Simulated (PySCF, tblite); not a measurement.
# C4H6B2Cl2F2: geometry, infrared bands and NMR shifts

What infrared bands and NMR shifts should C4H6B2Cl2F2 (`C/C(=C/B(F)F)CB(Cl)Cl`) show?

The runs use tblite 0.8.0 and PySCF 2.14.0, with density-fitted response routines of our own; the level of theory stands in each step. All values are computed, except where a source is named. Atoms count from 0, in the outputs and in this text.

## Step 1: The molecule as given

16 atoms, charge 0, multiplicity 1; geometry from: force field or distance geometry start.

Bonds of the start (Å): C0–C1 1.50, C1–C2 1.34, C2–B3 1.56, B3–F4 1.47, B3–F5 1.47, C1–C6 1.46, C6–B7 1.60, B7–Cl8 1.86, B7–Cl9 1.85, C0–H10 1.09, C0–H11 1.12, C0–H12 1.11, C2–H13 1.10, C6–H14 1.13, C6–H15 1.08.

## Step 2: Optimising the geometry with GFN2-xTB

Job settings and geometry (Å):

```
{"job": {"kind": "relax", "xc": "GFN2-xTB", "basis": "xTB"}, "charge": 0, "multiplicity": 1}
C     -0.474400     1.786200     0.475000
C      0.187200     0.527800     0.005600
C      1.376400     0.201000     0.529700
B      2.145100    -1.087800     0.098000
F      3.420700    -1.250200     0.819700
F      1.461100    -2.381700    -0.074500
C     -0.462000    -0.321900    -0.987600
B     -1.884000    -0.841500    -0.459600
Cl    -2.347000    -0.695100     1.333200
Cl    -2.563000    -2.315800    -1.352700
H     -0.208100     2.081200     1.485500
H     -1.578800     1.602700     0.425600
H     -0.258600     2.537300    -0.306300
H      1.782600     0.902000     1.266600
H     -0.742300     0.368700    -1.837400
H      0.137300    -1.104000    -1.432200
```

The run is started by

```
> OMP_NUM_THREADS=1 python probes_run.py task.json out
```

This one command runs all jobs of the session in turn.

Output:

```text
step      E/eV     max force
  0    -890.82246    4.433
  1    -891.70571    2.900
  2    -892.15481    4.157
  3    -892.39205    1.021
  4    -892.46361    0.616
  5    -892.50971    0.483
  6    -892.52494    0.354
  7    -892.54135    0.316
  8    -892.55119    0.323
  9    -892.56125    0.233
 10    -892.56759    0.183
 11    -892.57334    0.209
 12    -892.57861    0.186
 13    -892.58324    0.159
 14    -892.58656    0.178
 15    -892.58941    0.180
 16    -892.59294    0.170
 17    -892.59691    0.164
 18    -892.60023    0.144
 19    -892.60270    0.119
 20    -892.60476    0.120
 21    -892.60671    0.142
 22    -892.60873    0.113
 23    -892.61069    0.112
 24    -892.61248    0.092
 25    -892.61404    0.097
 26    -892.61531    0.088
 27    -892.61630    0.074
 28    -892.61709    0.056
 29    -892.61779    0.065
 30    -892.61858    0.067
 31    -892.61944    0.079
 32    -892.62020    0.073
 33    -892.62074    0.068
 34    -892.62121    0.056
 35    -892.62186    0.076
 36    -892.62300    0.124
 37    -892.62470    0.148
 38    -892.62661    0.118
 39    -892.62828    0.118
 40    -892.62975    0.115
 41    -892.63128    0.115
 42    -892.63311    0.147
 43    -892.63496    0.116
 44    -892.63602    0.140
 45    -892.63726    0.103
 46    -892.63811    0.082
 47    -892.63948    0.066
 48    -892.63991    0.063
 49    -892.64070    0.057
 50    -892.64123    0.056
 51    -892.64197    0.053
 52    -892.64259    0.053
 53    -892.64315    0.063
 54    -892.64359    0.064
 55    -892.64416    0.056
 56    -892.64483    0.057
 57    -892.64524    0.058
 58    -892.64554    0.050
 59    -892.64583    0.050
 60    -892.64614    0.040
 61    -892.64652    0.045
 62    -892.64700    0.053
 63    -892.64756    0.056
 64    -892.64807    0.044
 65    -892.64843    0.037
 66    -892.64869    0.042
 67    -892.64900    0.037
 68    -892.64940    0.040
 69    -892.64985    0.043
 70    -892.65025    0.043
 71    -892.65055    0.043
 72    -892.65080    0.039
 73    -892.65108    0.041
 74    -892.65149    0.057
 75    -892.65203    0.077
 76    -892.65279    0.083
 77    -892.65365    0.062
 78    -892.65430    0.067
 79    -892.65444    0.062
 80    -892.65504    0.055
 81    -892.65533    0.056
 82    -892.65574    0.041
 83    -892.65589    0.042
 84    -892.65622    0.045
 85    -892.65654    0.043
 86    -892.65707    0.039
 87    -892.65739    0.041
 88    -892.65760    0.038
 89    -892.65787    0.039
 90    -892.65827    0.059
 91    -892.65877    0.053
 92    -892.65926    0.053
 93    -892.65969    0.059
 94    -892.66001    0.050
 95    -892.66029    0.047
 96    -892.66047    0.026
 97    -892.66055    0.025
 98    -892.66059    0.023
 99    -892.66063    0.017
100    -892.66066    0.017
101    -892.66069    0.012
102    -892.66072    0.012
103    -892.66074    0.011
104    -892.66076    0.010
105    -892.66077    0.013
106    -892.66080    0.017
107    -892.66084    0.019
108    -892.66090    0.022
109    -892.66096    0.019
110    -892.66101    0.020
111    -892.66107    0.021
112    -892.66114    0.028
113    -892.66125    0.037
114    -892.66140    0.036
115    -892.66153    0.027
116    -892.66164    0.029
117    -892.66172    0.028
118    -892.66180    0.025
119    -892.66191    0.022
120    -892.66206    0.022
121    -892.66215    0.027
122    -892.66221    0.018
123    -892.66225    0.013
124    -892.66227    0.010
125    -892.66229    0.011
126    -892.66230    0.012
127    -892.66232    0.010
128    -892.66233    0.008
```

Along the way: (not every step is listed)

```tsv
step	energy from step 0 (eV)	largest force (eV/Å)
0	0.0000	4.4330
1	-0.8832	2.8998
2	-1.3324	4.1567
3	-1.5696	1.0205
4	-1.6412	0.6155
5	-1.6873	0.4832
6	-1.7025	0.3544
7	-1.7189	0.3155
8	-1.7287	0.3233
19	-1.7802	0.1192
30	-1.7961	0.0672
41	-1.8088	0.1150
52	-1.8201	0.0530
63	-1.8251	0.0559
74	-1.8290	0.0572
85	-1.8341	0.0435
96	-1.8380	0.0257
107	-1.8384	0.0193
118	-1.8393	0.0249
123	-1.8398	0.0135
124	-1.8398	0.0105
125	-1.8398	0.0115
126	-1.8398	0.0117
127	-1.8399	0.0100
128	-1.8399	0.0077
```

Close pairs (by a distance rule), those that changed most:

```tsv
bond	before (Å)	after (Å)	change (Å)
B3–F4	1.475	1.323	-0.152
B3–F5	1.474	1.329	-0.145
B7–Cl8	1.857	1.713	-0.145
B7–Cl9	1.853	1.715	-0.138
C1–C6	1.459	1.502	+0.042
C6–H14	1.130	1.092	-0.038
C0–H11	1.121	1.090	-0.031
C2–B3	1.561	1.536	-0.026
```

The final coordinates are the input of the step that follows.

## Step 3: Infrared spectrum with GFN2-xTB

Job settings and geometry (Å):

```
{"job": {"kind": "ir", "xc": "GFN2-xTB", "basis": "xTB"}, "charge": 0, "multiplicity": 1}
C     -0.401913     1.974428     0.283203
C      0.168300     0.622328     0.008167
C      1.252283     0.157865     0.651992
B      1.896066    -1.228352     0.500056
F      2.934767    -1.601297     1.228897
F      1.494119    -2.166463    -0.350720
C     -0.589259    -0.191423    -1.001136
B     -1.565260    -1.286796    -0.366578
Cl    -1.560928    -1.627385     1.312013
Cl    -2.637930    -2.151408    -1.387175
H      0.150616     2.489393     1.063475
H     -1.442686     1.875901     0.589993
H     -0.381746     2.580920    -0.621943
H      1.712529     0.814293     1.379680
H     -1.153675     0.472793    -1.659487
H      0.117119    -0.725854    -1.641848
```

Output:

```text
mode    cm-1     km/mol
  1      12.8      0.42
  2      27.1      0.72
  3      51.8      0.15
  4     101.1      0.50
  5     129.5      0.17
  6     158.9      1.75
  7     160.1      1.61
  8     206.4      3.57
  9     262.3      1.55
 10     318.4      7.84
 11     334.2      0.78
 12     354.1      3.25
 13     419.4      4.17
 14     468.9      5.42
 15     525.2     70.46
 16     543.4     15.84
 17     592.2      7.70
 18     764.7     88.91
 19     776.5     22.39
 20     819.7     16.53
 21     859.9     50.55
 22     912.5     31.10
 23     979.6    120.40
 24    1014.7     15.79
 25    1020.2     30.42
 26    1098.6      6.10
 27    1166.4     82.43
 28    1227.4     16.82
 29    1254.5    387.83
 30    1268.0    325.25
 31    1345.4    199.28
 32    1392.1     26.67
 33    1440.6     12.99
 34    1466.2      7.18
 35    1470.9     22.68
 36    1653.5    235.11
 37    2962.5      2.84
 38    2980.7     22.28
 39    3004.0     13.40
 40    3018.0     13.29
 41    3058.9      2.90
 42    3064.9     41.82
```

Which atoms move in the most intense modes:

```tsv
cm⁻¹	km/mol	atoms
525	70.5	B3 59 %
765	88.9	B7 72 %
980	120.4	B7 51 %, C6 20 %, H15 10 %
1166	82.4	H13 26 %, H15 19 %, C1 18 %, B3 14 %
1254	387.8	B3 52 %, F5 11 %
1268	325.2	B3 46 %, C1 20 %
1345	199.3	H13 31 %, C1 24 %, B3 18 %, C2 13 %
1654	235.1	C1 54 %, C2 41 %
```

## Step 4: Nuclear shieldings: PBE0/pcSseg-1

Same as in step 3 but for these lines:

```diff
@@ -1,2 +1,2 @@
-{"job": {"kind": "ir", "xc": "GFN2-xTB", "basis": "xTB"}, "charge": 0, "multiplicity": 1}
+{"job": {"kind": "nmr", "xc": "PBE0", "basis": "pcSseg-1"}, "charge": 0, "multiplicity": 1}
 C     -0.401913     1.974428     0.283203
```

Level: GIAO PBE0/pcSseg-1 NMR shielding, non-relativistic, gas phase.

Output:

```text
coarse grid: 15656 points
cycle   1  E = -1325.0498820163  dE =  1.306e+00  |g| = 7.067e-01  |ddm| = 3.683e+00
cycle   2  E = -1325.0070933311  dE =  4.279e-02  |g| = 9.158e-01  |ddm| = 1.066e+00
cycle   3  E = -1325.1450509332  dE = -1.380e-01  |g| = 8.278e-02  |ddm| = 5.955e-01
cycle   4  E = -1325.1463943041  dE = -1.343e-03  |g| = 3.438e-02  |ddm| = 1.034e-01
cycle   5  E = -1325.1466511430  dE = -2.568e-04  |g| = 1.441e-02  |ddm| = 4.459e-02
cycle   6  E = -1325.1466987747  dE = -4.763e-05  |g| = 2.772e-03  |ddm| = 1.304e-02
cycle   7  E = -1325.1467004463  dE = -1.672e-06  |g| = 8.387e-04  |ddm| = 3.239e-03
final grid: 146184 points
cycle   8  E = -1325.2092426775  dE = -7.727e-05  |g| = 8.027e-03  |ddm| = 3.093e-02
cycle   9  E = -1325.2092392799  dE =  3.398e-06  |g| = 8.485e-03  |ddm| = 1.441e-02
cycle  10  E = -1325.2092566220  dE = -1.734e-05  |g| = 1.584e-03  |ddm| = 8.590e-03
cycle  11  E = -1325.2092571468  dE = -5.249e-07  |g| = 5.215e-04  |ddm| = 1.821e-03
cycle  12  E = -1325.2092572126  dE = -6.578e-08  |g| = 8.968e-05  |ddm| = 4.645e-04
cycle  13  E = -1325.2092572141  dE = -1.511e-09  |g| = 3.637e-05  |ddm| = 1.054e-04
cycle  14  E = -1325.2092572144  dE = -2.767e-10  |g| = 8.351e-06  |ddm| = 3.206e-05
converged SCF energy = -1325.2092572144

GIAO shielding tensors (ppm)
atom      isotropic    diamagn.    paramagn.     s11        s22        s33       span
  0 C      153.576     247.486     -93.910    131.554    143.943    185.232     53.678
  1 C        3.458     261.664    -258.206   -128.910    -21.235    160.518    289.428
  2 C       67.133     255.898    -188.765    -32.873     81.242    153.030    185.903
  3 B       77.226     194.459    -117.233     61.529     81.189     88.960     27.431
  4 F      249.732     466.276    -216.545     99.920    296.952    352.322    252.401
  5 F      253.692     472.389    -218.697    109.210    276.187    375.679    266.469
  6 C      143.024     253.583    -110.560    127.946    134.556    166.569     38.623
  7 B       37.482     190.458    -152.976     -4.495     29.158     87.784     92.279
  8 Cl     666.677    1148.755    -482.079    363.515    696.496    940.019    576.504
  9 Cl     670.258    1146.560    -476.302    371.089    726.868    912.817    541.728
 10 H       29.680      30.225      -0.546     25.648     28.349     35.042      9.394
 11 H       29.736      29.768      -0.032     26.161     29.585     33.463      7.302
 12 H       29.616      29.011       0.605     25.717     27.998     35.132      9.416
 13 H       25.942      32.710      -6.768     23.586     24.857     29.383      5.798
 14 H       29.422      31.853      -2.431     24.957     30.938     32.372      7.415
 15 H       28.286      31.701      -3.415     24.708     28.860     31.290      6.582
```

Run time: 48 s. Hardware: 1 thread of Arm Neoverse V1, shared host; peak memory 0.95 GiB.

The references, computed at this level on geometries of the same kind, shield at (ppm): 1H TMS 31.72, 13C TMS 186.9, 19F CFCl3 170.9, 11B BF3·OEt2 100.1, 35Cl HCl 950. Their shielding less the atom's gives the shift. The references are single molecules in the gas phase, so shifts against H2O, NH3, PH3, H3PO4 or CFCl3 are not on the usual liquid scales and can be off by tens of ppm. Atoms listed in one row are averaged.

```tsv
atoms	environment	σ (ppm)	δ (ppm)	δ scaled to CDCl3
C1	fully substituted alkene carbon	3.5	183.5	177.1
C2	alkene CH	67.1	119.8	115.0
C6	allylic sp3 CH2 bonded to B	143.0	43.9	40.9
C0	allylic methyl carbon	153.6	33.3	30.6
H13	hydrogen on an alkene CH	25.94	5.77	5.55
H14, H15	hydrogen on an allylic sp3 CH2 bonded to B	28.85	2.86	2.80
H10, H11, H12	hydrogen on an allylic methyl carbon	29.68	2.04	2.03
B7	boron bonded to C, 2 Cl	37.5	62.6	–
B3	boron bonded to C, 2 F	77.2	22.8	–
F4, F5	fluorine bonded to B	251.7	-80.8	–
Cl8, Cl9	chlorine bonded to B	668	281	–
```

The scaled column applies a straight-line fit of computed shieldings to shifts measured in CDCl3, with any fitted terms for Cl, Br or S neighbours, and one for carbons that bear F (root-mean-square error 0.16 ppm for H, 1.9 ppm for C).

Charges from the same density, by scheme (e):

```tsv
atoms	Mulliken	IAO	Hirshfeld	ESP fit
C0	-0.14	-0.42	-0.11	-0.60
C1	-0.38	0.11	0.05	0.33
C2	-0.26	-0.39	-0.17	-0.69
B3	0.75	0.69	0.28	0.80
F4, F5	-0.30	-0.32	-0.14	-0.30
C6	-0.34	-0.43	-0.15	-0.15
B7	0.45	0.15	0.17	0.19
Cl8, Cl9	-0.16	-0.02	-0.04	-0.09
```

Mayer bond orders: C0–C1 1.07, C1–C2 1.81, C2–B3 1.03, B3–F4 1.12, B3–F5 1.05, C1–C6 1.05, C6–B7 0.97, B7–Cl8 1.20, B7–Cl9 1.18.

Orbitals, density, ELF and potential are computed afterwards from the orbital file.

Frontier orbitals at PBE0/pcSseg-1, with the share of their density that lies nearest to each atom:

```tsv
orbital	energy (eV)	lies on
HOMO	-7.78	C2 41 %; C1 25 %
LUMO	-1.38	B7 58 %; Cl8, Cl9 about 13 % each
```

ELF in a plane through or near 7 of the atoms.

Values, 10 rows by 14 columns:
```
0.00 0.00 0.00 0.00 0.00 0.00 0.00 0.00 0.00 0.00 0.00 0.00 0.00 0.00
0.00 0.00 0.00 0.00 0.00 0.00 0.00 0.00 0.00 0.00 0.00 0.00 0.00 0.00
0.00 0.00 0.00 0.00 0.00 0.02 0.17 0.01 0.00 0.02 0.00 0.00 0.00 0.00
0.00 0.00 0.30 0.79 0.21 0.44 1.00 0.61 0.62 0.99 0.30 0.00 0.00 0.00
0.00 0.02 0.64 0.81 0.23 0.96 0.23 0.77 0.88 0.60 0.45 0.04 0.00 0.00
0.00 0.00 0.02 0.52 0.73 0.09 0.11 0.75 0.34 0.15 0.28 0.02 0.00 0.00
0.00 0.00 0.00 0.13 0.18 0.02 0.57 0.82 0.57 0.06 0.00 0.00 0.00 0.00
0.00 0.00 0.00 0.00 0.00 0.19 0.79 0.78 0.63 0.12 0.00 0.00 0.00 0.00
0.00 0.00 0.00 0.00 0.01 0.50 0.88 0.50 0.84 0.32 0.00 0.00 0.00 0.00
0.00 0.00 0.00 0.00 0.00 0.01 0.08 0.10 0.05 0.00 0.00 0.00 0.00 0.00
```
The map spans 11.6 Å across and 12.5 Å up, centred on the molecule. Atoms in the plane (x, y in Å): C0 (1.7, 1.0), C1 (0.4, 0.5), C2 (-0.7, 1.2), B3 (-2.2, 0.8), F4 (-3.2, 1.5), Cl9 (0.1, -3.7), H13 (-0.6, 2.2).

On the surface of density 0.002 e/bohr³ the electrostatic potential runs from -0.89 V near F4 to 1.32 V near B7.

## Step 5: Results

| quantity | value |
| --- | --- |
| strongest single infrared mode (GFN2-xTB) | 1254 cm⁻¹, 388 km/mol |
| zero-point energy (GFN2-xTB) | 63.9 kcal/mol |
| 13C shifts against TMS (PBE0/pcSseg-1) | 183.5, 119.8, 43.9, 33.3 ppm |
| 1H shifts against TMS (PBE0/pcSseg-1, means over atoms taken as alike) | 5.77, 2.86, 2.04 ppm |
| 11B shifts against BF3·OEt2 (PBE0/pcSseg-1) | 62.6, 22.8 ppm |
| 19F shifts against CFCl3 (PBE0/pcSseg-1, means over atoms taken as alike) | -80.8 ppm |
| 35Cl shifts against HCl (PBE0/pcSseg-1, means over atoms taken as alike) | 281 ppm |
| surface potential, least and greatest | -0.89 V and 1.32 V |

**Reading.** Relaxing lowered the energy by 1.840 eV in 128 steps; the close pair that moved most is B3–F4, from 1.475 to 1.323 Å. No mode is imaginary among the 42: a minimum at this level. The strongest single mode, at 1254 cm⁻¹, moves mainly B3. Unscaled tight-binding wavenumbers are off by several per cent, some by more. Its intensities can rank the bands wrongly. H13 (hydrogen on an alkene CH) lies farthest downfield among hydrogen, at 5.77 ppm; attached to an sp2 carbon and in the plane of the double bond. At PBE0/pcSseg-1: The widest tensor belongs to Cl8, Cl9: span 559 ppm, with a paramagnetic part of -479 ppm. By nearest atom (PBE0/pcSseg-1), the HOMO sits on C2 41 %; C1 25 % and the LUMO on B7 58 %; Cl8, Cl9 about 13 % each.
